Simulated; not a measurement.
# CaBeAlZn: the cost of one run

All numbers below are computed with an electronic-structure code (DFT PBE, scalar-relativistic, plane waves, PAW).

### 1 The starting structure

The cell holds 12 atoms (Al3Be3Ca3Zn3): a = 5.968 Å, b = 5.968 Å, c = 7.509 Å, α = 97.61°, β = 97.61°, γ = 109.47°.

The sites of an ideal bcc lattice, at a guessed lattice constant, take 3 Be, 3 Zn, 3 Al, 3 Ca (sublattices apart by semicolons), with a shake of 0.02 Å. Warren-Cowley parameters of the first shell (negative: unlike neighbours preferred): Al-Be +0.00, Al-Ca +0.00, Al-Zn +0.00, Be-Ca +0.00, Be-Zn +0.00, Ca-Zn +0.00. In a cell this small the draw can fall short of the order aimed at.

Structure file:

```xyz
12
Lattice="-3.4454 -3.4454 3.4454 -3.4454 3.4454 -3.4454 1.7227 -5.1681 -5.1681" Properties=species:S:1:pos:R:3 pbc="T T T"
Be   -1.7225   -1.7431   -5.1861
Be    0.0052   -3.4377   -3.4339
Be   -5.1711   -1.6870   -1.7368
Al   -3.4499   -3.5063   -3.4315
Al   -3.4574   -6.8663   -3.4408
Al   -0.0203   -0.0052   -0.0337
Ca   -3.4627   -3.4419    0.0120
Ca   -1.6710   -1.7207   -1.7137
Ca   -1.7402   -5.1691   -5.1431
Zn   -1.7110   -5.1939   -1.7012
Zn   -3.4953    0.0109   -3.4416
Zn   -3.4584   -3.4480   -6.8667
```

### 2 Relaxing on a coarse mesh

Cell and atoms move without symmetry, on a coarse mesh with loose thresholds.

input.yaml

```yaml
crystal:
  lattice:
    - [-3.44541152, -3.44541152, 3.44541152]
    - [-3.44541152, 3.44541152, -3.44541152]
    - [1.72270576, -5.16811728, -5.16811728]
  atoms:
    - { symbol: Be, position: [0.1677448025, 0.6673983943, 0.6703789413] }
    - { symbol: Be, position: [0.1657264012, 0.1651714008, 0.6648005952] }
    - { symbol: Be, position: [0.829631266, 0.8368626581, 0.3312421285] }
    - { symbol: Al, position: [0.6738839259, 0.6630221474, 0.6712117875] }
    - { symbol: Al, position: [0.9995988428, 0.5024867759, 0.997189862] }
    - { symbol: Al, position: [0.0018159929, 0.0059486658, 0.0037583098] }
    - { symbol: Ca, position: [0.8360841139, 0.3348594467, 0.3318371901] }
    - { symbol: Ca, position: [0.326064916, 0.3250584931, 0.3322657447] }
    - { symbol: Ca, position: [0.5038491582, 0.50007685, 0.997668925] }
    - { symbol: Zn, position: [0.6685065157, 0.1616489004, 0.6670835836] }
    - { symbol: Zn, position: [0.3396944991, 0.8407274171, 0.3319099552] }
    - { symbol: Zn, position: [0.5033069995, 0.9994287951, 0.9979241617] }
  symmetry: { detect: false }
basis:
  ecutwfc: 420
kpoints:
  mp_grid: { grid: [3, 3, 2], shift: [0.0, 0.0, 0.5] }
hamiltonian:
  xc: pbe
scf:
  occupations: { method: gaussian, width: 0.1 }
  lower_state_search: "off"
output:
  forces: true
  stress: true
  eigenvalues: true
relax:
  adjacent_minimum: "off"
  f_tol: 0.04
  max_steps: 50
  cell: { stress_tol: 0.3 }
```

Run with:

```bash
$ dft run input.yaml --threads 4 --pin off --max-ram 9216MiB --backend cpu --events-out ev --progress --plain --runs-dir out
```

What time and memory should one allow on 4 threads of Intel Xeon at 2.50GHz (Skylake/Cascade Lake), shared host?

About 6.6 min, with a peak of 0.69 GiB.
